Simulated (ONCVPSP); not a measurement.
# Pseudopotential generation for Pt: ONCV, PBE

Do these settings give a usable potential? It is generated, then checked for transferability, scattering, ghosts and hardness.

Method: ONCVPSP 4.0.1.1 (patched build), PBE, scalar-relativistic.

**1. Starting point**

The settings as typed:

| Property | Result |
| --- | --- |
| element | platinum (Pt, Z = 78) |
| type | optimised norm-conserving Vanderbilt (ONCV) |
| frozen core | [Kr] 4d10 4f14 5s2 |
| valence charge | 16 |
| reference configuration | 5p6 5d9 6s1 |
| partial waves | 6s: rc 2.40 bohr, ncon 3, nbas 6, qcut 2.9 1/bohr, 2 projectors, debl 3.7 Ha; 5p: rc 1.60 bohr, ncon 4, nbas 7, qcut 9.7 1/bohr, 2 projectors, debl 3.7 Ha; 5d: rc 2.10 bohr, ncon 4, nbas 9, qcut 7.4 1/bohr, 1 projector |
| local potential | polynomial inside 1.25 bohr (lpopt 5, dvloc0 4 Ha) |
| core correction | Teter function, fcfact 5.5, rcfact 1.45 |

The outer shells as boxes (Hund's rule for the drawing; the calculation is spin-unpolarised):

```
[Kr] core
4d [↑↓][↑↓][↑↓][↑↓][↑↓]
4f [↑↓][↑↓][↑↓][↑↓][↑↓][↑↓][↑↓]
5s [↑↓]
5p [↑↓][↑↓][↑↓]
5d [↑↓][↑↓][↑↓][↑↓][↑ ]
6s [↑ ]
```

**2. Generation**

Pt.dat reads:

```
# ATOM AND REFERENCE CONFIGURATION
# atsym  z   nc   nv     iexc    psfile
  Pt 78.00   11    3        4      upf
#
#   n    l    f
    1    0    2.00
    2    0    2.00
    2    1    6.00
    3    0    2.00
    3    1    6.00
    3    2   10.00
    4    0    2.00
    4    1    6.00
    4    2   10.00
    4    3   14.00
    5    0    2.00
    5    1    6.00
    5    2    9.00
    6    0    1.00
#
# PSEUDOPOTENTIAL AND OPTIMIZATION
# lmax
    2
#
#   l,   rc,      ep,       ncon, nbas, qcut
    0    2.40    0.00    3    6    2.90
    1    1.60    0.00    4    7    9.70
    2    2.10    0.00    4    9    7.40
#
# LOCAL POTENTIAL
# lloc, lpopt,  rc(5),   dvloc0
    4    5    1.25    4.00
#
# VANDERBILT-KLEINMAN-BYLANDER PROJECTORs
# l, nproj, debl
    0    2    3.70
    1    2    3.70
    2    1    4.00
#
# MODEL CORE CHARGE
# icmod, fcfact, rcfact
    3    5.50    1.45
#
# LOG DERIVATIVE ANALYSIS
# epsh1, epsh2, depsh
   -4.00    5.00    0.02
#
# OUTPUT GRID
# rlmax, drl
    6.00    0.01
#
# TEST CONFIGURATIONS
# ncnf
    4
# nvcnf
#   n    l    f
    3
    5    1    6.00
    5    2    9.00
    6    0    0.00
#
    3
    5    1    6.00
    5    2    8.00
    6    0    0.00
#
    3
    5    1    6.00
    5    2    7.00
    6    0    0.00
#
    3
    5    1    6.00
    5    2    8.00
    6    0    2.00
#
```

Launch:

```bash
$ oncvpsp.x < Pt.dat > Pt.out
```

Output in Pt.out (without the consistency checks and plot data):

```text
ONCVPSP  (Optimized Norm-Conservinng Vanderbilt PSeudopotential)
scalar-relativistic version 4.0.1.1, modified

#   n    l    f        energy (Ha)
    1    0    2.00    -2.8825898E+03
    2    0    2.00    -5.0638549E+02
    2    1    6.00    -4.3878888E+02
    3    0    2.00    -1.1894639E+02
    3    1    6.00    -9.9265241E+01
    3    2   10.00    -7.7944108E+01
    4    0    2.00    -2.5560096E+01
    4    1    6.00    -1.9107263E+01
    4    2   10.00    -1.1275922E+01
    4    3   14.00    -2.5752918E+00
    5    0    2.00    -3.7417935E+00
    5    1    6.00    -2.0586542E+00
    5    2    9.00    -2.2568882E-01
    6    0    1.00    -2.0797764E-01

Reference configufation results
  iterations    29
  all-electron total energy (Ha)   -1.84135155D+04

Begin loop to  construct optimized pseudo wave functions
and semi-local pseudopoentials for all angular momenta

   Wellstate for l =  0  n =  9
     eigenvalue =   3.4920
     asymptotic potential =   3.9920
     half-point radius =  4.4358

Calculating optimized projector #   1

 for l=   0

    Fraction of norm inside rc  0.355922
    Optimizing pswf for qcut=   2.90 a_B^-1,  ecut=   4.21 Ha
    Residual kinetic energy error=  6.76D-04 Ha

    Energy error per electron        Cutoff
         Ha          eV             Ha
         0.01000     0.27211        2.54
         0.00100     0.02721        4.03
         0.00010     0.00272       13.10
         0.00001     0.00027       22.97

Calculating optimized projector #   2

 for l=   0

    Fraction of norm inside rc  0.123051
    Optimizing pswf for qcut=   2.90 a_B^-1,  ecut=   4.21 Ha
    Residual kinetic energy error=  2.58D-01 Ha

    Energy error per electron        Cutoff
         Ha          eV             Ha
         0.01000     0.27211       16.03
         0.00100     0.02721       22.84
         0.00010     0.00272       35.90
         0.00001     0.00027       73.80

   Wellstate for l =  1  n =  7
     eigenvalue =   1.6413
     asymptotic potential =   2.1413
     half-point radius =  3.5895

Calculating optimized projector #   1

 for l=   1

    Fraction of norm inside rc  0.899201
    Optimizing pswf for qcut=   9.71 a_B^-1,  ecut=  47.13 Ha
    Residual kinetic energy error=  1.79D-07 Ha

    Energy error per electron        Cutoff
         Ha          eV             Ha
         0.01000     0.27211       16.78
         0.00100     0.02721       27.84
         0.00010     0.00272       33.98
         0.00001     0.00027       38.76

Calculating optimized projector #   2

 for l=   1

    Fraction of norm inside rc  0.075076
    Optimizing pswf for qcut=   9.71 a_B^-1,  ecut=  47.13 Ha
    Residual kinetic energy error=  4.09D-07 Ha

    Energy error per electron        Cutoff
         Ha          eV             Ha
         0.01000     0.27211       11.25
         0.00100     0.02721       27.97
         0.00010     0.00272       35.43
         0.00001     0.00027       40.90

Calculating optimized projector #   1

 for l=   2

    Fraction of norm inside rc  0.761989
    Optimizing pswf for qcut=   7.40 a_B^-1,  ecut=  27.36 Ha
    Residual kinetic energy error=  2.58D-07 Ha

    Energy error per electron        Cutoff
         Ha          eV             Ha
         0.01000     0.27211       14.15
         0.00100     0.02721       18.15
         0.00010     0.00272       21.36
         0.00001     0.00027       23.87

Construct Vanderbilt / Kleinmman-Bylander projectors

B matrix Hermiticity error, ll=   0
   1   2    1.9199E-04

  Orthonormal projector coefficients  9.9211E+00  1.4971E+00

B matrix Hermiticity error, ll=   1
   1   2   -5.8515E-04

  Orthonormal projector coefficients  7.5152E+00  5.9748E-01

Model core correction analysis
  based on d2Exc/dn_idn_j

d2excae - all-electron derivatives

   -2.492211D-02   -1.505539D-02   -2.178166D-03
   -1.505544D-02   -1.688219D-02   -1.043470D-02
   -2.177929D-03   -1.043361D-02   -2.464985D-02

d2excps - pseudofunction derivatives with no core correction

   -3.582641D-02   -1.850492D-02   -2.592523D-03
   -1.850528D-02   -1.840556D-02   -1.108680D-02
   -2.592307D-03   -1.108570D-02   -2.465130D-02

rms 2nd derivative error    4.030702E-03

rmatch, rhocmatch    0.8877   13.5983

Teter function model core charge with specified parameters

d2excps - pseudofunction derivatives with core correction

   -2.221476D-02   -1.398573D-02   -2.427804D-03
   -1.398572D-02   -1.652868D-02   -1.099189D-02
   -2.427580D-03   -1.099078D-02   -2.461951D-02

rms 2nd derivative error    1.079589E-03

Pseudoatom total energy  -89.126224

Diagnostic tests using Vanderbilt-Kleinman-Bylander pseudopotentials
  1 or more projectors used as specified by nproj input data

   l    rcore       rmatch      e in        delta e   norm test  slope test

   0   2.4106937   2.4838875  -0.2079776   0.0000163   1.0001216   1.0008730
   0   2.4106937   2.4838875   3.4920224   0.0004458   1.0001769   1.0001769

   1   1.6050159   1.6537477  -2.0586542   0.0000089   1.0001487   1.0001591
   1   1.6050159   1.6537477   1.6413458   0.0001007   1.0004696   1.0004696

   2   2.1008182   2.1646036  -0.2256888  -0.0000013   0.9999985   1.0000053

 Testing for bound ghosts
   n   l    E NL Schr. Eq   E Basis Diag.   E Cutoff

       0                       -0.607686     21.50  WARNING - GHOST(-)
   1   0       -0.207961       -0.205023     21.50

   2   1       -2.058645       -2.058639     86.93

   3   2       -0.225690       -0.225038     78.15

 Testing for highly-localized positive-energy ghosts
       l    <radius>/rc     E Basis Diag.   E Cutoff

Test configuration 0

   n   l     f        eae           eps        diff
   1   0  2.0000-2882.58977367
   2   0  2.0000 -506.38549181
   2   1  6.0000 -438.78887724
   3   0  2.0000 -118.94638657
   3   1  6.0000  -99.26524108
   3   2 10.0000  -77.94410828
   4   0  2.0000  -25.56009571
   4   1  6.0000  -19.10726267
   4   2 10.0000  -11.27592159
   4   3 14.0000   -2.57529182
   5   0  2.0000   -3.74179352
   5   1  6.0000   -2.05865417   -2.05864530    8.87D-06
   5   2  9.0000   -0.22568882   -0.22569009   -1.27D-06
   6   0  1.0000   -0.20797764   -0.20796136    1.63D-05

    Total energies and differences
      AE_ref= -1.84135155D+04  AE_tst= -1.84135155D+04  dif=  0.00D+00
      PS_ref= -8.91262236D+01  PS_tst= -8.91262236D+01  dif=  1.05D-12
      PSP excitation error= -1.05D-12

Test configuration 1

   n   l     f        eae           eps        diff
   1   0  2.0000-2882.89240984
   2   0  2.0000 -506.68531004
   2   1  6.0000 -439.08875233
   3   0  2.0000 -119.24688898
   3   1  6.0000  -99.56574982
   3   2 10.0000  -78.24436605
   4   0  2.0000  -25.86106209
   4   1  6.0000  -19.40820667
   4   2 10.0000  -11.57675623
   4   3 14.0000   -2.87621042
   5   0  2.0000   -4.04436786
   5   1  6.0000   -2.36315234   -2.36077187    2.38D-03
   5   2  9.0000   -0.52566799   -0.52547135    1.97D-04

    Total energies and differences
      AE_ref= -1.84135155D+04  AE_tst= -1.84131776D+04  dif=  3.38D-01
      PS_ref= -8.91262236D+01  PS_tst= -8.87878439D+01  dif=  3.38D-01
      PSP excitation error= -4.95D-04

Test configuration 2

   n   l     f        eae           eps        diff
   1   0  2.0000-2883.36447650
   2   0  2.0000 -507.15873813
   2   1  6.0000 -439.56215014
   3   0  2.0000 -119.71931376
   3   1  6.0000 -100.03816843
   3   2 10.0000  -78.71701409
   4   0  2.0000  -26.33295258
   4   1  6.0000  -19.88008133
   4   2 10.0000  -12.04865177
   4   3 14.0000   -3.34775115
   5   0  2.0000   -4.51160619
   5   1  6.0000   -2.82397749   -2.82167467    2.30D-03
   5   2  8.0000   -0.95099938   -0.95059746    4.02D-04

    Total energies and differences
      AE_ref= -1.84135155D+04  AE_tst= -1.84124439D+04  dif=  1.07D+00
      PS_ref= -8.91262236D+01  PS_tst= -8.80543288D+01  dif=  1.07D+00
      PSP excitation error= -2.71D-04

Test configuration 3

   n   l     f        eae           eps        diff
   1   0  2.0000-2883.90083496
   2   0  2.0000 -507.69692379
   2   1  6.0000 -440.10034570
   3   0  2.0000 -120.25504433
   3   1  6.0000 -100.57389057
   3   2 10.0000  -79.25320425
   4   0  2.0000  -26.86717748
   4   1  6.0000  -20.41421329
   4   2 10.0000  -12.58272502
   4   3 14.0000   -3.88099001
   5   0  2.0000   -5.03602414
   5   1  6.0000   -3.33861310   -3.33710684    1.51D-03
   5   2  7.0000   -1.42458938   -1.42427929    3.10D-04

    Total energies and differences
      AE_ref= -1.84135155D+04  AE_tst= -1.84112599D+04  dif=  2.26D+00
      PS_ref= -8.91262236D+01  PS_tst= -8.68705266D+01  dif=  2.26D+00
      PSP excitation error= -1.21D-04

Test configuration 4

   n   l     f        eae           eps        diff
   1   0  2.0000-2882.69186374
   2   0  2.0000 -506.49189734
   2   1  6.0000 -438.89517576
   3   0  2.0000 -119.05169226
   3   1  6.0000  -99.37053519
   3   2 10.0000  -78.04980135
   4   0  2.0000  -25.66477311
   4   1  6.0000  -19.21198244
   4   2 10.0000  -11.38081684
   4   3 14.0000   -2.67996835
   5   0  2.0000   -3.84261243
   5   1  6.0000   -2.15330503   -2.15693436   -3.63D-03
   5   2  8.0000   -0.29566332   -0.29663638   -9.73D-04
   6   0  2.0000   -0.23894973   -0.23821872    7.31D-04

    Total energies and differences
      AE_ref= -1.84135155D+04  AE_tst= -1.84134786D+04  dif=  3.69D-02
      PS_ref= -8.91262236D+01  PS_tst= -8.90886667D+01  dif=  3.76D-02
      PSP excitation error= -6.37D-04
```

Run time: 5.4 s. Hardware: 1 thread of Neoverse-N1, shared host.

Partial waves on a coarse radial grid (AE all-electron, PS pseudo):

```csv
r (bohr),6s AE,6s PS
0.120,-0.1200,0.0033
0.240,0.0842,0.0090
0.360,0.1791,0.0194
0.480,-0.0097,0.0359
0.600,-0.2077,0.0593
0.720,-0.2987,0.0899
0.840,-0.2825,0.1271
0.960,-0.1942,0.1704
1.080,-0.0696,0.2188
1.200,0.0651,0.2711
1.320,0.1940,0.3262
1.440,0.3085,0.3825
1.560,0.4052,0.4384
1.680,0.4836,0.4920
1.800,0.5446,0.5410
1.920,0.5900,0.5832
2.040,0.6217,0.6165
2.160,0.6420,0.6395
2.280,0.6525,0.6519
2.400,0.6550,0.6549
2.520,0.6509,0.6508
2.640,0.6416,0.6415
2.760,0.6281,0.6281
2.880,0.6114,0.6113
3.000,0.5922,0.5922
3.120,0.5712,0.5712
```

Densities times 4π (e/bohr³); a dash where the program caps the true core:

```csv
r (bohr),pseudo valence,true core,model core
0.120,0.4771,–,72.76
0.360,4.42,–,58.3
0.600,10.63,–,37.06
0.840,13.37,18.81,18.27
1.080,10.61,4.059,6.691
1.320,6.301,0.9732,1.674
1.560,3.322,0.2348,0.2339
1.800,1.756,0.05626,0.008121
2.040,0.9776,0.0135,0.001041
2.280,0.5708,0.003256,0.0009731
2.520,0.3449,0.0007918,2.123e-05
2.760,0.214,0.0001945,6.508e-05
3.000,0.1354,4.831e-05,3.16e-05
```

**3. Transferability, from the output's test configurations**

The tests as a table, with energies relative to 5p6 5d9 6s1.

| valence configuration | charge | ΔE all-electron (eV) | error AE − PS (meV) |
| --- | --- | --- | --- |
| 5p6 5d9 6s0 | +1 | 9.194 | -13 |
| 5p6 5d8 6s0 | +2 | 29.160 | -7.4 |
| 5p6 5d7 6s0 | +3 | 61.377 | -3.3 |
| 5p6 5d8 6s2 | 0 | 1.005 | -17 |

**4. Logarithmic derivatives**

Taken from the files of the generation run. The phase is arctan(r·R′/R) of the radial function R, unwrapped, with energies in Ha. A pole is an energy at which the radial function vanishes at the test radius. The pseudo phase is shifted by a multiple of π to meet the all-electron one at the reference energy. Levels narrower than the energy grid can be missing from the poles. The last column is the largest difference on the grid between −0.5 and +0.5 Ha.

```tsv
channel	radius (bohr)	reference (Ha)	poles AE	poles PS	window around the reference with phases within 0.05 rad (Ha)	largest difference near zero (rad)
s	2.44	-0.21	-3.73, 1.17	-0.61, 1.16	above -0.5	0.004
p	1.62	-2.06	-1.33	-1.33	the whole range	0.000
d	2.13	-0.23	0.28	0.28	the whole range	0.000
```

Phases (rad) along the scan:

```csv
E (Ha),s AE,s PS,d AE,d PS
-3.98,1.373,1.384,1.367,1.367
-3.50,-1.761,1.367,1.349,1.349
-3.02,-1.792,1.343,1.326,1.326
-2.54,-1.826,1.310,1.294,1.294
-2.06,-1.876,1.259,1.246,1.246
-1.58,-1.964,1.170,1.161,1.161
-1.10,-2.157,0.968,0.960,0.960
-0.62,-2.826,-1.156,0.056,0.056
-0.14,-4.090,-4.090,-1.287,-1.287
0.34,-4.496,-4.495,-1.595,-1.595
0.82,-4.646,-4.646,-1.754,-1.755
1.30,-4.735,-4.736,-1.935,-1.937
1.78,-4.811,-4.813,-2.321,-2.331
2.26,-4.907,-4.910,-3.404,-3.435
2.74,-5.093,-5.098,-4.179,-4.193
3.22,-5.808,-5.813,-4.427,-4.435
3.70,-7.230,-7.232,-4.540,-4.546
4.18,-7.576,-7.585,-4.606,-4.612
4.66,-7.694,-7.711,-4.653,-4.659
```

**5. Convergence and ghost test**

Read off the output, the cutoffs (Ha) at which the residual kinetic energy of the hardest occupied pseudo-wave falls to 1 and 0.1 mHa per electron: 28 Ha and 34 Ha.

The program's own ghost test: GHOST(-) flagged for s at -16.5 eV; no localised positive-energy state flagged.

Cutoff (Ha) at which the first wave of each channel reaches a given error (Ha per electron):

```csv
error,s,p,d
1.0e-02,2.5,16.8,14.2
3.2e-03,3.3,23.7,16.2
1.0e-03,4.0,27.8,18.2
3.2e-04,6.5,31.2,19.8
1.0e-04,13.1,34.0,21.4
3.2e-05,16.0,36.6,22.6
1.0e-05,23.0,38.8,23.9
```

**6. What came out**

| quantity | value |
| --- | --- |
| cutoffs for 1 and 0.1 mHa per electron, occupied waves | 28 Ha and 34 Ha |
| bound ghosts | s at -16.54 eV |
| GHOST(+) flags | none at low energy |
| largest test error (AE − PS) | -17 meV, for 5p6 5d8 6s2 |
| largest phase difference near zero energy, channels read | 0.004 rad |
| rms error of d²Exc/dn², without and with the model core | 4.03 and 1.08 mHa |

**Reading.** It has a bound ghost (s), a state that the atom doesn't have, and that rules the file out. By total energies transferability is good: the largest error is 17 meV on 1.0 eV, for 5p6 5d8 6s2. Atomic tests can pass in spite of a ghost, since they solve only for the levels asked. By its cutoff, 28 Ha for the looser tolerance, it is of middling hardness. At the looser tolerance the 5p wave is the slowest; 5d needs 18 Ha. Near zero energy the phases of the channels with partial waves agree within 0.004 rad.
